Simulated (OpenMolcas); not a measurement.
# O: a chain of runs

Aim: a series of 9 runs (ROHF/cc-pVDZ, CASSCF(6,4)/cc-pVDZ, CASPT2(6,4)/cc-pVDZ, CASPT2[IPEA 0](6,4)/cc-pVDZ, SC-NEVPT2(6,4)/cc-pVDZ, PC-NEVPT2(6,4)/cc-pVDZ, MC-PDFT[tPBE](6,4)/cc-pVDZ, MC-PDFT[ftPBE](6,4)/cc-pVDZ, and more) of O. 

Program for the calculation: OpenMolcas 26.06.

88 further runs of the same task are left out: 88 set aside as unsound or not needed.

## 1. The energy at ROHF/cc-pVDZ (run 1)

File coord.xyz:

```xyz
1

O      0.000000     0.000000     0.000000
```

File step1.inp:

```
>>> EXPORT MOLCAS_PRINT=2

&GATEWAY
  BasLib=$CurrDir
  Coord=coord.xyz
  Basis=cc-pVDZ
  Group=NoSym

&SEWARD

&SCF
  UHF
  Spin=3
  PrOrbitals=1 1

&RASSCF
  FileOrb=$Project.UnaOrb
  Spin=3
  Nactel=2 0 0
  Inactive=3
  Ras2=2
  OutOrbitals=Canonical
  OrbListing=Nothing
```

The basis set cc-pVDZ is read from a file made from the Basis Set Exchange's data (not shown).

On the command line:

```bash
$ export MOLCAS_MEM=1860
$ pymolcas step1.inp > step1.log
```

Log:

```text
--- Start Module: gateway ---
[...]
--- Stop Module: gateway /rc=_RC_ALL_IS_WELL_ ---
[...]
      Basis functions           14
[...]
--- Start Module: scf ---
[...]
       Convergence after  20 Iterations
[...]
::    Total SCF energy                                -74.7921660583
[...]
      Total spin, S                                     1.0014548892
[...]
--- Stop Module: scf /rc=_RC_ALL_IS_WELL_ ---
--- Start Module: rasscf ---
[...]
      Number of active orbitals                  2
[...]
      Spin quantum number                      1.0
[...]
      Active orbitals                            2
[...]
      Number of CSFs                             1
[...]
      Number of root(s) required                 1
[...]
      Convergence after  7 iterations
[...]
      printout of CI-coefficients larger than  0.05 for root  1
      energy=     -74.787513
      conf/sym  11     Coeff  Weight
             1  uu   1.00000 1.00000
      Natural orbitals and occupation numbers for root  1
      sym 1:   1.000000   1.000000
      ************************************************************************************************************************
      *                                                    Final results                                                     *
[...]
::    RASSCF root number  1 Total energy:    -74.78751307
[...]
      Total electronic charge=    8.000000
      Total            charge=   -0.000000
[...]
      Dipole Moment (debye):
      Origin of the operator (angstrom)=    0.0000    0.0000    0.0000
                   X= -2.1110E-16               Y=  7.3574E-17               Z=  3.0530E-16           Total=  3.7840E-16
      Quadrupole Moment (debye*angstrom):
[...]
--- Stop Module: rasscf /rc=_RC_ALL_IS_WELL_ ---
[...]
```

Wall time 1.5 s (1 thread of Intel Xeon 6975P-C (Granite Rapids), shared host); peak memory 0.37 GiB.

## 2. The O atom: the energy at CASSCF(6,4)/cc-pVDZ (run 2)

coord.xyz is that of step 1.

File step2.inp:

```
* O CASSCF

&GATEWAY
  BasLib=$CurrDir
  Coord=coord.xyz
  Basis=cc-pVDZ
  Group=NoSym

&SEWARD

&RASSCF
  FileOrb=$CurrDir/step1.RasOrb
  Spin=3
  Nactel=6 0 0
  Inactive=1
  Ras2=4
  OrbListing=Nothing
```

The basis set cc-pVDZ is read from a file made from the Basis Set Exchange's data (not shown).

Run the same way, it converges to -74.78751 Eh (log not shown).

Run 3 isn't shown in full; the table further down has it.

## 3. The O atom: the energy at CASPT2[IPEA 0](6,4)/cc-pVDZ (run 4)

coord.xyz is that of step 2.

File step4.input:

```
&GATEWAY
BasLib = $CurrDir
Coord = coord.xyz
Basis = cc-pVDZ
Group = NoSym
&SEWARD
&RASSCF
FileOrb = $CurrDir/step2.RasOrb
Spin = 3
Nactel = 6 0 0
Inactive = 1
Ras2 = 4
OrbListing = Nothing
&CASPT2
IPEA = 0
Imaginary = 0.1
Frozen = 1
```

The basis set cc-pVDZ is read from a file made from the Basis Set Exchange's data (not shown).

Run the same way, it converges to -74.90154 Eh (log not shown).

Runs 5 to 8 aren't shown in full; the table further down has their settings and results.

## 4. The O atom: the energy at MRCI(6,4)/cc-pVDZ (run 9)

coord.xyz is that of step 3.

File step9.input:

```
* O MRCI
&GATEWAY
BASLIB = $CurrDir
COORD = coord.xyz
BASIS = cc-pVDZ
GROUP = NoSym
&SEWARD
&RASSCF
FILEORB = $CurrDir/step2.RasOrb
SPIN = 3
NACTEL = 6 0 0
INACTIVE = 1
RAS2 = 4
ORBLISTING = Nothing
&MOTRA
LUMORB
FROZEN = 1
&GUGA
ELECTRONS = 6
SPIN = 3
INACTIVE = 0
ACTIVE = 4
CIALL = 1
&MRCI
SDCI
```

The basis set cc-pVDZ is read from a file made from the Basis Set Exchange's data (not shown).

Run the same way, it converges to -74.90738 Eh (log not shown).

## 5. Overview of the runs

```tsv
run	level	active rule	inactive	energy (Eh)	dipole moment (D) of the reference	wall time
1	ROHF/cc-pVDZ	–	–	-74.787513	0.00	1.5 s
2	CASSCF(6,4)/cc-pVDZ	full valence	1	-74.787513	0.00	1 s
3	CASPT2(6,4)/cc-pVDZ	full valence	1	-74.897766	0.00	1.1 s
4	CASPT2[IPEA 0](6,4)/cc-pVDZ	full valence	1	-74.901541	0.00	1.1 s
5	SC-NEVPT2(6,4)/cc-pVDZ	full valence	1	-74.885604	0.00	1.2 s
6	PC-NEVPT2(6,4)/cc-pVDZ	full valence	1	-74.885790	0.00	1.1 s
7	MC-PDFT[tPBE](6,4)/cc-pVDZ	full valence	1	-74.970751	0.00	1.1 s
8	MC-PDFT[ftPBE](6,4)/cc-pVDZ	full valence	1	-74.994677	0.00	1.1 s
9	MRCI(6,4)/cc-pVDZ	full valence	1	-74.907381	0.00	1.1 s
```

## 6. Results

| quantity | value |
| --- | --- |
| O atom, run 9: total energy | -74.90738 Eh |
| O atom, run 9: dipole moment (CASSCF density) | 0.00 D |

In words: Below the ROHF energy at the same shape and in the same basis (cc-pVDZ): CASSCF(6,4) +0.0 mEh; CASPT2(6,4) -110.3 mEh; CASPT2[IPEA 0](6,4) -114.0 mEh; SC-NEVPT2(6,4) -98.1 mEh; PC-NEVPT2(6,4) -98.3 mEh; MRCI(6,4) -119.9 mEh. Active-space methods hold only the correlation inside their space unless a perturbation or CI step follows. All runs together took 10 s, the longest 1.5 s.
